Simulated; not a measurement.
# RbCo3: a trial structure relaxed, part 2 of 3

Aim: relax RbCo3 from this start, anti-Na3As type (P6_3/mmc, No. 194), and see where it ends.

DFT PBE, scalar-relativistic, plane waves, PAW.

## Step 3: A loose first relaxation


The input, input.yaml:

```yaml
crystal:
  lattice:
    - [4.7740458209, 0.0, 0.0]
    - [-2.3870229105, 4.1344449598, 0.0]
    - [0.0, 0.0, 8.3403759305]
  atoms:
    - { symbol: Rb, position: [0.3333333333, 0.6666666667, 0.25] }
    - { symbol: Rb, position: [0.6666666667, 0.3333333333, 0.75] }
    - { symbol: Co, position: [0.0, 0.0, 0.25], spin: 2.06 }
    - { symbol: Co, position: [0.0, 0.0, 0.75], spin: 2.06 }
    - { symbol: Co, position: [0.3333333333, 0.6666666667, 0.5833], spin: 2.1 }
    - { symbol: Co, position: [0.6666666667, 0.3333333333, 0.0833], spin: 2.1 }
    - { symbol: Co, position: [0.3333333333, 0.6666666667, 0.9167], spin: 2.1 }
    - { symbol: Co, position: [0.6666666667, 0.3333333333, 0.4167], spin: 2.1 }
basis:
  ecutwfc: 420
kpoints:
  mp_grid: { grid: [6, 6, 2] }
hamiltonian:
  xc: pbe
scf:
  occupations: { method: gaussian, width: 0.1 }
  lower_state_search: "off"
output:
  forces: true
  stress: true
  eigenvalues: true
  populations: true
magnetization:
  spin_polarized: true
relax:
  adjacent_minimum: "off"
  f_tol: 0.04
  max_steps: 70
  cell: { stress_tol: 0.4 }
```

Run with:

```bash
$ dft run input.yaml --threads 1 --pin off --max-ram 2560MiB --backend cpu --events-out ev --progress --plain --runs-dir out
```

The program printed:

```text
Warning: RAYON_NUM_THREADS=1 ignored (pool sized by the plan → 1); use --threads N
Engine: dft, x86_64-unknown-linux-gnu
Pseudopotentials: kind: paw
Pseudopotential: Rb, paw, valence charge 9, recommended cutoff 420 eV (normal), Rb.paw
Pseudopotential: Co, paw, valence charge 17, recommended cutoff 420 eV (normal), Co.paw
Functional definition: PBE
  parameter kappa = 0.804
  parameter beta = 0.06672455060314922
  exchange = pbe_x(kappa = kappa, mu = beta*pi^2/3)
  correlation = pbe_c(beta = beta)
Crystal: 8 atoms, lattice volume = 164.623 Å³
Basis set: ecut = 420 eV, 3141 PW (Γ), exchange–correlation on 64×64×120 points (8 copies of the dense FFT grid, shifted against one another)
Bands: 80, of which v1, the nominal top of the filled ones, is band 60 counted from 1 (59 counted from 0)
Symmetry: 24 space group operations
Space group: P63/mmc (ITA 194), of the structure as read, at distance tolerance 5.5e-5 Å
Magnetic group: BNS 194.263 (UNI 1493), of the structure as read, at distance tolerance 5.5e-5 Å
k-points: 14 of 72
Non-local potential: Rb, projectors of the file, l = 0: 3, l = 1: 2, l = 2: 2
Non-local potential: Co, projectors of the file, l = 0: 3, l = 1: 2, l = 2: 3, l = 3: 1
PAW form: soft (Blöchl's): semilocal exchange-correlation on the pseudo side does not see the compensation charge
PAW one-centre angular grid: Rb, 110 points (default); XC on 64 Gauss nodes
PAW one-centre angular grid: Co, 590 points (default); XC on 64 Gauss nodes
Initial density: superposition of atomic densities (chi_scale 0.1, normalization cell, long waves kept (reshape's long-wave potential 0.00 eV rms))
Starting moments: Σ|m| = 12.52 μB on 6 of 8 sites
Initial wavefunctions: pseudopotential atomic-orbital guess
Functional: x = pbe(κ = 0.804, μ = 0.2195149727645171), c = pbe(β = 0.06672455060314922)
SCF iter   1: F=—  HF=-37274.502557 eV  |F-HF|=—  |Δ(HF+E_count)|=         —  Δρ=6.57e-2 (↑1.57e-2 ↓6.57e-2)  dr2=8.75e0  dr2_m=1.46e0  M=10.719 μB ∫|m|=11.062 μB  β_m=0.30  ethr=3.10e-3  ⟨swp⟩=6.3  Hψ=8673  notcnv=0  defer=14
preconditioner: auto → Kerker (q_TF=auto, 2.588 Å⁻¹)  [metal: Δε(μ)=0.003 eV  Ē_g=6.696 eV  σ=0.100 eV  W_gap=0.02  n_scr=36 (ndim 8)  ℏωp=23.9 eV  f_vac=0.000  D(μ)=25.50/eV (n_scr^D=392)]
spin=Collinear: Kerker preconditioning applied to the charge; magnetization (m = ρ↑ − ρ↓) channel mixes plain (no charge-response kernel on spin).
SCF iter   2: F=—  HF=-37278.219474 eV  |F-HF|=—  |Δ(HF+E_count)|=    3.72e0  Δρ=2.98e-1 (↑3.86e-2 ↓2.98e-1)  dr2=1.82e2  dr2_m=2.64e1  M=10.491 μB ∫|m|=10.942 μB  β_m=0.30  ethr=3.10e-3  ⟨swp⟩=2.2  Hψ=3044  notcnv=0  defer=241
SCF iter   3: F=—  HF=-37274.726067 eV  |F-HF|=—  |Δ(HF+E_count)|=    3.49e0  Δρ=6.24e-2 (↑2.55e-2 ↓6.24e-2)  dr2=1.30e1  dr2_m=6.51e-1  M=10.930 μB ∫|m|=11.546 μB  β_m=0.30  ethr=3.10e-3  ⟨swp⟩=2.1  Hψ=3282  notcnv=0  defer=242
SCF iter   4: F=—  HF=-37274.571330 eV  |F-HF|=—  |Δ(HF+E_count)|=   1.55e-1  Δρ=5.09e-2 (↑2.24e-2 ↓5.09e-2)  dr2=1.62e0  dr2_m=1.92e0  M=10.598 μB ∫|m|=11.323 μB  β_m=0.30  ethr=3.10e-3  ⟨swp⟩=2.0  Hψ=2735  notcnv=0  defer=242
SCF iter   5: F=—  HF=-37275.559349 eV  |F-HF|=—  |Δ(HF+E_count)|=   9.88e-1  Δρ=1.72e-1 (↑1.10e-2 ↓1.72e-1)  dr2=4.61e1  dr2_m=1.18e1  M=10.673 μB ∫|m|=11.415 μB  β_m=0.30  ethr=1.35e-3  ⟨swp⟩=2.1  Hψ=3084  notcnv=0  defer=242
SCF iter   6: F=—  HF=-37275.053001 eV  |F-HF|=—  |Δ(HF+E_count)|=   5.06e-1  Δρ=1.02e-1 (↑1.03e-2 ↓1.02e-1)  dr2=2.05e1  dr2_m=3.45e0  M=10.799 μB ∫|m|=11.623 μB  β_m=0.30  ethr=1.35e-3  ⟨swp⟩=2.0  Hψ=2935  notcnv=0  defer=242
SCF iter   7: F=—  HF=-37274.817166 eV  |F-HF|=—  |Δ(HF+E_count)|=   2.36e-1  Δρ=5.37e-2 (↑1.47e-2 ↓5.37e-2)  dr2=7.83e0  dr2_m=6.92e-1  M=10.802 μB ∫|m|=11.696 μB  β_m=0.30  ethr=1.35e-3  ⟨swp⟩=2.0  Hψ=2241  notcnv=0  defer=242
SCF iter   8: F=—  HF=-37274.856845 eV  |F-HF|=—  |Δ(HF+E_count)|=   3.97e-2  Δρ=6.27e-2 (↑2.02e-2 ↓6.27e-2)  dr2=1.13e1  dr2_m=7.64e-1  M=10.762 μB ∫|m|=11.696 μB  β_m=0.30  ethr=1.35e-3  ⟨swp⟩=1.5  Hψ=2184  notcnv=0  defer=242
Mixer restart at iter 8: flushing history
spin-set hold released at iteration 8 (site moments contracting): the magnetisation degrees of freedom join the quasi-Newton model from the next iteration; the mixer history was flushed
SCF iter   9: F=—  HF=-37280.226492 eV  |F-HF|=—  |Δ(HF+E_count)|=    5.37e0  Δρ=3.45e-1 (↑5.27e-2 ↓3.45e-1)  dr2=2.47e2  dr2_m=3.40e1  M=9.543 μB ∫|m|=10.379 μB  β_m=0.15  ethr=1.35e-3  ⟨swp⟩=3.0  Hψ=4136  notcnv=0  defer=245  recentre
SCF iter  10: F=—  HF=-37274.685168 eV  |F-HF|=—  |Δ(HF+E_count)|=    5.54e0  Δρ=2.91e-2 (↑1.23e-2 ↓2.91e-2)  dr2=3.80e-1  dr2_m=6.34e-1  M=10.822 μB ∫|m|=11.812 μB  β_m=0.19  ethr=1.35e-3  ⟨swp⟩=2.7  Hψ=4227  notcnv=0  defer=242
SCF iter  11: F=—  HF=-37274.752483 eV  |F-HF|=—  |Δ(HF+E_count)|=   6.73e-2  Δρ=4.88e-2 (↑1.02e-2 ↓4.88e-2)  dr2=2.52e0  dr2_m=1.23e0  M=10.772 μB ∫|m|=11.800 μB  β_m=0.12  ethr=3.17e-4  ⟨swp⟩=1.5  Hψ=2375  notcnv=0  defer=242  recentre
SCF iter  12: F=—  HF=-37274.744947 eV  |F-HF|=—  |Δ(HF+E_count)|=   7.54e-3  Δρ=3.86e-2 (↑9.53e-3 ↓3.86e-2)  dr2=1.25e0  dr2_m=8.50e-1  M=10.908 μB ∫|m|=11.937 μB  β_m=0.06  ethr=3.17e-4  ⟨swp⟩=2.1  Hψ=2616  notcnv=0  defer=242
SCF iter  13: F=—  HF=-37274.779139 eV  |F-HF|=—  |Δ(HF+E_count)|=   3.42e-2  Δρ=2.92e-2 (↑9.11e-3 ↓2.92e-2)  dr2=5.92e-1  dr2_m=5.21e-1  M=10.921 μB ∫|m|=11.971 μB  β_m=0.08  ethr=3.17e-4  ⟨swp⟩=1.0  Hψ=1999  notcnv=0  defer=242
SCF iter  14: F=—  HF=-37274.879834 eV  |F-HF|=—  |Δ(HF+E_count)|=   1.01e-1  Δρ=1.17e-2 (↑1.17e-2 ↓9.51e-3)  dr2=1.78e-1  dr2_m=9.12e-2  M=10.939 μB ∫|m|=11.976 μB  β_m=0.33  ethr=3.17e-4  ⟨swp⟩=2.0  Hψ=3305  notcnv=0  defer=242
SCF iter  15: F=—  HF=-37274.884666 eV  |F-HF|=—  |Δ(HF+E_count)|=   4.83e-3  Δρ=7.46e-3 (↑4.90e-3 ↓7.46e-3)  dr2=3.82e-2  dr2_m=2.30e-2  M=10.947 μB ∫|m|=12.110 μB  β_m=0.50  ethr=1.49e-4  ⟨swp⟩=2.0  Hψ=3301  notcnv=0  defer=242
SCF iter  16: F=—  HF=-37274.854122 eV  |F-HF|=—  |Δ(HF+E_count)|=   3.05e-2  Δρ=1.12e-2 (↑5.26e-3 ↓1.12e-2)  dr2=3.58e-2  dr2_m=8.62e-2  M=10.934 μB ∫|m|=12.182 μB  β_m=0.75  ethr=3.18e-5  ⟨swp⟩=2.0  Hψ=3950  notcnv=0  defer=242
SCF iter  17: F=—  HF=-37274.867152 eV  |F-HF|=—  |Δ(HF+E_count)|=   1.30e-2  Δρ=1.56e-2 (↑7.98e-4 ↓1.56e-2)  dr2=3.25e-1  dr2_m=9.48e-2  M=10.893 μB ∫|m|=12.076 μB  β_m=0.59  ethr=2.98e-5  ⟨swp⟩=2.0  Hψ=4056  notcnv=0  defer=242  recentre
SCF iter  18: F=—  HF=-37274.887244 eV  |F-HF|=—  |Δ(HF+E_count)|=   2.01e-2  Δρ=3.33e-3 (↑1.93e-3 ↓3.33e-3)  dr2=5.27e-3  dr2_m=8.96e-3  M=10.911 μB ∫|m|=12.124 μB  β_m=0.80  ethr=2.98e-5  ⟨swp⟩=2.0  Hψ=3963  notcnv=0  defer=242
SCF iter  19: F=—  HF=-37274.888582 eV  |F-HF|=—  |Δ(HF+E_count)|=   1.34e-3  Δρ=5.02e-3 (↑5.04e-4 ↓5.02e-3)  dr2=4.35e-2  dr2_m=8.10e-3  M=10.910 μB ∫|m|=12.096 μB  β_m=0.77  ethr=4.39e-6  ⟨swp⟩=2.1  Hψ=3370  notcnv=0  defer=242  recentre
SCF iter  20: F=—  HF=-37274.887805 eV  |F-HF|=—  |Δ(HF+E_count)|=   7.77e-4  Δρ=1.74e-3 (↑3.05e-4 ↓1.74e-3)  dr2=2.96e-3  dr2_m=1.05e-3  M=10.896 μB ∫|m|=12.082 μB  β_m=0.84  ethr=4.39e-6  ⟨swp⟩=2.0  Hψ=2509  notcnv=0  defer=242
SCF iter  21: F=—  HF=-37274.887511 eV  |F-HF|=—  |Δ(HF+E_count)|=   2.94e-4  Δρ=1.97e-3 (↑1.22e-4 ↓1.97e-3)  dr2=4.19e-3  dr2_m=1.53e-3  M=10.913 μB ∫|m|=12.091 μB  β_m=0.88  ethr=2.47e-6  ⟨swp⟩=2.0  Hψ=2725  notcnv=0  defer=242
SCF iter  22: F=—  HF=-37274.888670 eV  |F-HF|=—  |Δ(HF+E_count)|=   1.16e-3  Δρ=4.00e-4 (↑9.07e-5 ↓4.00e-4)  dr2=2.86e-4  dr2_m=4.72e-5  M=10.913 μB ∫|m|=12.086 μB  β_m=0.94  ethr=2.47e-6  ⟨swp⟩=2.0  Hψ=2667  notcnv=0  defer=242
SCF iter  23: F=—  HF=-37274.888780 eV  |F-HF|=—  |Δ(HF+E_count)|=   1.10e-4  Δρ=6.41e-4 (↑5.94e-5 ↓6.41e-4)  dr2=7.90e-4  dr2_m=1.29e-4  M=10.917 μB ∫|m|=12.087 μB  β_m=0.94  ethr=2.38e-7  ⟨swp⟩=1.3  Hψ=2057  notcnv=0  defer=242
SCF iter  24: F=—  HF=-37274.888836 eV  |F-HF|=—  |Δ(HF+E_count)|=   5.57e-5  Δρ=1.11e-3 (↑1.25e-4 ↓1.11e-3)  dr2=2.45e-3  dr2_m=3.72e-4  M=10.919 μB ∫|m|=12.087 μB  β_m=0.90  ethr=2.38e-7  ⟨swp⟩=1.1  Hψ=2009  notcnv=0  defer=242  recentre
SCF iter  25: F=—  HF=-37274.888797 eV  |F-HF|=—  |Δ(HF+E_count)|=   3.94e-5  Δρ=2.57e-4 (↑3.91e-5 ↓2.57e-4)  dr2=1.31e-4  dr2_m=1.95e-5  M=10.918 μB ∫|m|=12.085 μB  β_m=0.95  ethr=2.38e-7  ⟨swp⟩=1.5  Hψ=2067  notcnv=0  defer=242
SCF iter  26: F=—  HF=-37274.888804 eV  |F-HF|=—  |Δ(HF+E_count)|=   7.47e-6  Δρ=3.39e-4 (↑4.38e-5 ↓3.39e-4)  dr2=2.24e-4  dr2_m=3.37e-5  M=10.918 μB ∫|m|=12.084 μB  β_m=0.98  ethr=1.10e-7  ⟨swp⟩=2.2  Hψ=2594  notcnv=0  defer=242
SCF iter  27: F=—  HF=-37274.888803 eV  |F-HF|=—  |Δ(HF+E_count)|=   1.50e-6  Δρ=8.53e-5 (↑1.29e-5 ↓8.53e-5)  dr2=1.33e-5  dr2_m=2.18e-6  M=10.919 μB ∫|m|=12.086 μB  β_m=0.90  ethr=1.10e-7  ⟨swp⟩=1.0  Hψ=1998  notcnv=0  defer=242
SCF iter  28: F=—  HF=-37274.888799 eV  |F-HF|=—  |Δ(HF+E_count)|=   3.87e-6  Δρ=9.82e-5 (↑1.23e-5 ↓9.82e-5)  dr2=1.76e-5  dr2_m=3.12e-6  M=10.918 μB ∫|m|=12.085 μB  β_m=0.90  ethr=1.11e-8  ⟨swp⟩=1.9  Hψ=2280  notcnv=0  defer=242
SCF iter  29: F=—  HF=-37274.888799 eV  |F-HF|=—  |Δ(HF+E_count)|=   4.16e-7  Δρ=9.71e-5 (↑8.82e-6 ↓9.71e-5)  dr2=1.81e-5  dr2_m=2.96e-6  M=10.918 μB ∫|m|=12.085 μB  β_m=0.95  ethr=1.11e-8  ⟨swp⟩=1.1  Hψ=2005  notcnv=0  defer=242
SCF iter  30: F=—  HF=-37274.888799 eV  |F-HF|=—  |Δ(HF+E_count)|=   8.20e-8  Δρ=3.20e-5 (↑9.30e-6 ↓3.20e-5)  dr2=2.10e-6  dr2_m=2.32e-7  M=10.918 μB ∫|m|=12.085 μB  β_m=0.73  ethr=1.11e-8  ⟨swp⟩=1.0  Hψ=2012  notcnv=0  defer=242
SCF iter  31: F=—  HF=-37274.888799 eV  |F-HF|=—  |Δ(HF+E_count)|=   1.10e-7  Δρ=1.01e-5 (↑1.21e-6 ↓1.01e-5)  dr2=1.97e-7  dr2_m=3.13e-8  M=10.918 μB ∫|m|=12.085 μB  β_m=0.85  ethr=1.75e-9  ⟨swp⟩=1.4  Hψ=2053  notcnv=0  defer=242
SCF iter  32: F=-37274.888799 eV  HF=-37274.888799 eV  |F-HF|=3.75e-8  |Δ(HF+E_count)|=   4.28e-9  Δρ=4.65e-6 (↑5.84e-7 ↓4.65e-6)  dr2=4.32e-8  dr2_m=6.45e-9  M=10.918 μB ∫|m|=12.085 μB  ethr=8.33e-11  ⟨swp⟩=8.3  Hψ=8964  notcnv=0
SCF 1 converged in 32 iterations: F = -37274.888799 eV  dr2 = 4.32e-8
relax step   1: F+E_penalty+E_count = -37274.88879888 eV  Δ(F+E_penalty+E_count) = +0.000e0 eV  max|allowed force component| = 8.389e-1 eV/Å  Δτ_max = 0.0000 Å  P = -3.542 GPa  Ω = 164.623 Å³  (32 SCF iters, dr2 threshold 1.00e-7 eV, accepted)
[... from here on, the SCF cycles and remarks between the steps are left out ...]
relax step   2: F+E_penalty+E_count = -37275.53412365 eV  Δ(F+E_penalty+E_count) = -6.453e-1 eV  max|allowed force component| = 9.084e-1 eV/Å  Δτ_max = 0.1167 Å  P = -0.255 GPa  Ω = 152.028 Å³  energy of the carried Pulay correction = +5.412e-3 eV  (17 SCF iters, dr2 threshold 8.00e-7 eV, accepted)
relax step   3: F+E_penalty+E_count = -37275.47946468 eV  Δ(F+E_penalty+E_count) = +5.466e-2 eV  max|allowed force component| = 2.457e0 eV/Å  Δτ_max = 0.1939 Å  P = +7.658 GPa  Ω = 145.331 Å³  energy of the carried Pulay correction = +8.470e-3 eV  (16 SCF iters, dr2 threshold 8.00e-7 eV, rejected (line search))
relax step   4: F+E_penalty+E_count = -37275.95228844 eV  Δ(F+E_penalty+E_count) = -4.182e-1 eV  max|allowed force component| = 3.828e-1 eV/Å  Δτ_max = 0.0972 Å  P = +1.063 GPa  Ω = 153.292 Å³  energy of the carried Pulay correction = +4.850e-3 eV  (21 SCF iters, accepted)
relax step   5: F+E_penalty+E_count = -37276.02948891 eV  Δ(F+E_penalty+E_count) = -7.720e-2 eV  max|allowed force component| = 4.617e-2 eV/Å  Δτ_max = 0.0303 Å  P = +0.534 GPa  Ω = 158.409 Å³  energy of the carried Pulay correction = +2.617e-3 eV  (13 SCF iters, dr2 threshold 8.00e-7 eV, accepted)
relax step   6: F+E_penalty+E_count = -37276.03493649 eV  Δ(F+E_penalty+E_count) = -5.448e-3 eV  max|allowed force component| = 2.189e-4 eV/Å  Δτ_max = 0.0097 Å  P = +0.120 GPa  Ω = 161.158 Å³  energy of the carried Pulay correction = +1.447e-3 eV  (14 SCF iters, dr2 threshold 8.00e-7 eV, accepted)
relax step   7: F+E_penalty+E_count = -37276.03409923 eV  Δ(F+E_penalty+E_count) = +8.373e-4 eV  max|allowed force component| = 1.928e-4 eV/Å  Δτ_max = 0.0000 Å  P = +0.141 GPa  Ω = 161.158 Å³  stress off target by 1.62e-1 GPa  SCF on the basis re-selected at this cell (its energy is not comparable with the rows above)  (9 SCF iters)
basis re-selected at this cell: Δ(F+E_penalty+E_count) = +8.373e-4 eV, ΔP = +0.020 GPa vs the last step (what re-selecting the basis moved, of the pressure what is left beyond the Pulay correction that the steps carried, after the strain that the cell walked since its last selection, with what the two solves' SCF thresholds leave and, on support functions, any second-order correction that the steps lacked; it is no measure of the basis error at this ecutwfc). The dense FFT grid was sized anew with the basis: this SCF ran on 36×36×54 points, the steps before it on 32×32×60, so part of this shift can come from that change (see relax.cell in the input reference). This SCF's stress stands 1.62e-1 GPa from its target on what of the cell is left free (relax.cell.stress_tol is 4.00e-1 GPa) and its largest allowed force component is 1.93e-4 eV/Å (relax.f_tol is 4.00e-2 eV/Å): within both
SCF converged after 9 iterations
Magnetization: 10.5019 μB (65.2510 up, 54.7490 down)
Absolute magnetization: 11.9134 μB (∫|ρ↑−ρ↓|, with the PAW one-centre terms)
Spin contamination: 0.3833 ħ² per cell (⟨S²⟩ above its minimum at these occupations)
Per-site moments (μB) at R_I (Å): [(-0.016190176757619516, 1.1621862750668486), (-0.016190176757620068, 1.1621862750668486), (1.8979218185467215, 1.1621862750668486), (1.897921818546722, 1.1621862750668486), (1.7572480058108202, 0.8783707930823857), (1.757248005810821, 0.8783707930823861), (1.7572480058108195, 0.8783707930823857), (1.7572480058108224, 0.8783707930823861)]
Free energy (F): -37276.034099 eV
Harris-Foulkes:  -37276.034099 eV  (|F-HF|=5.02e-10)
Internal energy: -37275.965475 eV  (E = F + TS)
E sigma→0 (E₀):  -37275.999787 eV
Entropy (-TS):   -0.068624 eV (-8.578 meV/atom)
Fermi energy:    9.865972 eV
--- Per-component energies (eV) ---
  E_band       = -2390.526184
  E_kinetic    = 3093.007061
  E_local      = -24472.766901  (includes V_loc(G=0)·N_el)
  E_nonlocal   = 3136.129159
  E_hartree    = 10205.165843
  E_xc         = -1195.988114
  E_vxc        = -1478.870420  (∫ρ·V_xc dr)
  E_paw        = -14368.649229  (= ΣΔE_a)
  E_vpaw       = -3078.360312  (= ΣTr[D̂ρ^β])
  E_aug_tail   = 0.000521  (compensation charges beyond the density's cutoff)
  E_ewald      = -13672.863815
  E_smearing   = -0.068624  (= −TS)
  E_closure    = 0.000000  (closes the sum)
  Σ components = -37276.034099   (vs F -37276.034099, Δ=0.00e0)
--- Forces (eV/Å), atoms counted from 1 ---
  atom   1  Rb    -0.00000000     0.00000000    -0.00000000
  atom   2  Rb     0.00000000    -0.00000000     0.00000000
  atom   3  Co     0.00000000    -0.00000000    -0.00000000
  atom   4  Co    -0.00000000     0.00000000     0.00000000
  atom   5  Co     0.00000000    -0.00000000     0.00019284
  atom   6  Co    -0.00000000     0.00000000     0.00019284
  atom   7  Co     0.00000000    -0.00000000    -0.00019284
  atom   8  Co    -0.00000000     0.00000000    -0.00019284
  max |Σ_I F_I| component: 2.08e-17 eV/Å
--- Stress (GPa, compression-positive) ---
        0.161889       0.000000      -0.000000
        0.000000       0.161889      -0.000000
       -0.000000      -0.000000       0.097880
  P = ⅓ Tr σ = 0.1406 GPa (1.406 kbar)
--- Band table (eV; the first three rows and the last of 28) ---
  k-point 0 ↑: bands = ["-86.0387", "-86.0384", "-85.9770", "-85.9766", "-85.9049", "-85.9048", "-49.8380", "-49.8364", "-49.4625", "-49.4608", "-49.3211", "-49.3207", "-49.1716", "-49.1716", "-49.1707", "-49.1707", "-49.1563", "-49.1563", "-49.1550", "-49.1550", "-49.1211", "-49.1211", "-49.1188", "-49.1188", "-16.9950", "-16.9807", "-1.6740", "-1.4194", "-1.4194", "-1.3983", "-1.3983", "-1.3930", "4.6892", "5.9525", "6.4710", "6.5355", "6.5355", "6.6191", "6.7166", "6.7166", "7.3274", "7.3471", "7.3471", "7.5779", "7.5779", "7.5863", "7.5863", "7.6825", "7.7815", "7.7815", "7.9812", "8.0422", "8.0422", "8.0663", "8.0663", "8.1390", "8.1390", "8.2672", "8.2672", "8.3705", "8.3705", "8.3825", "8.5944", "8.5944", "9.3810", "11.5178", "11.7971", "11.7971", "11.8946", "11.8946", "13.8251", "13.9489", "13.9489", "14.2956", "14.4577", "15.8647", "16.1398", "16.3766", "16.3766", "17.1215"]
[... 3 lines left out ...]
--- Relaxed structure (6 steps of the walk, 5 accepted, 1 SCFs on fresh bases) ---
  F+E_penalty+E_count = -37276.03409923 eV   max|allowed force component| = 1.928e-4 eV/Å   (the final SCF, on the basis selected at the relaxed cell)
  cell:  # Å, volume = 161.1576 Å³
    - [4.879916790969698, 2.9507594246347296e-11, -2.1839830992181346e-29]
    - [-2.4399583955104034, 4.226131909319242, -3.1280690887875464e-18]
    - [1.5631297609687137e-33, -6.310223594955693e-18, 7.81439208410929]
  atoms:
    - { symbol: Rb, position: [0.3333333333333333, 0.6666666666666666, 0.25] }
    - { symbol: Rb, position: [0.6666666666666665, 0.33333333333333337, 0.75] }
    - { symbol: Co, position: [-3.6111186457260672e-34, 5.007417855406813e-33, 0.25] }
    - { symbol: Co, position: [-1.6370404527291505e-33, -4.237045877651919e-33, 0.75] }
    - { symbol: Co, position: [0.3333333333333333, 0.6666666666666666, 0.6137524379448579] }
    - { symbol: Co, position: [0.6666666666666665, 0.33333333333333337, 0.11375243794485781] }
    - { symbol: Co, position: [0.3333333333333333, 0.6666666666666666, 0.8862475620551421] }
    - { symbol: Co, position: [0.6666666666666665, 0.33333333333333337, 0.38624756205514216] }
--- Löwdin populations: 8 sites ---
  site symbol       q [e]    m [muB]
     0     Rb      8.5993    -0.0104
     1     Rb      8.5993    -0.0104
     2     Co     16.7962     1.8718
     3     Co     16.7962     1.8718
     4     Co     16.9000     1.8371
     5     Co     16.9000     1.8371
     6     Co     16.9000     1.8371
     7     Co     16.9000     1.8371
  spilling = 0.013411 (of n_electrons = 120.000000)
```

Wall time 2.2 min (1 thread of Intel Xeon 6975P-C (Granite Rapids), shared host); peak memory 0.66 GiB.

Relaxation path:

```
step  E - E(step 1) (eV/cell)  largest force component (eV/Å)  pressure (GPa)  volume (Å³)
   1                   0.0000                          0.8389           -3.54       164.62
   2                  -0.6453                          0.9084           -0.26       152.03
   3                  -0.5907                          2.4566            7.66       145.33
   4                  -1.0635                          0.3828            1.06       153.29
   5                  -1.1407                          0.0462            0.53       158.41
   6                  -1.1461                          0.0002            0.12       161.16
   7                  -1.1453                          0.0002            0.14       161.16
```

Step 1 is the start. Step 7 repeats the geometry before it on a plane-wave basis chosen anew for that cell, so its energy need not be comparable with the rows above. Step 3 was tried and not accepted.

|  | before | after | change |
| --- | --- | --- | --- |
| a (Å) | 4.774 | 4.880 | +2.2 % |
| b (Å) | 4.774 | 4.880 | +2.2 % |
| c (Å) | 8.340 | 7.814 | -6.3 % |
| volume (Å³/atom) | 20.58 | 20.14 | -2.1 % |
| shortest distance (Å) | 2.756 | 2.129 | -22.7 % |
| space group (0.01 Å) | P6_3/mmc | P6_3/mmc | same |

Forces and stress were held to the start's 24 operations: a distortion of lower symmetry was not tested.

Per atom:

```csv
atom,moment in the atom's sphere (μB),Löwdin electrons
Rb1,-0.02,8.60
Rb2,-0.02,8.60
Co3,1.90,16.80
Co4,1.90,16.80
Co5,1.76,16.90
Co6,1.76,16.90
Co7,1.76,16.90
Co8,1.76,16.90
```

The Löwdin counts miss 1.61 of the 120 electrons, which the atomic orbitals do not span, so they are no charges.

(Continued in part 3 of 3.)
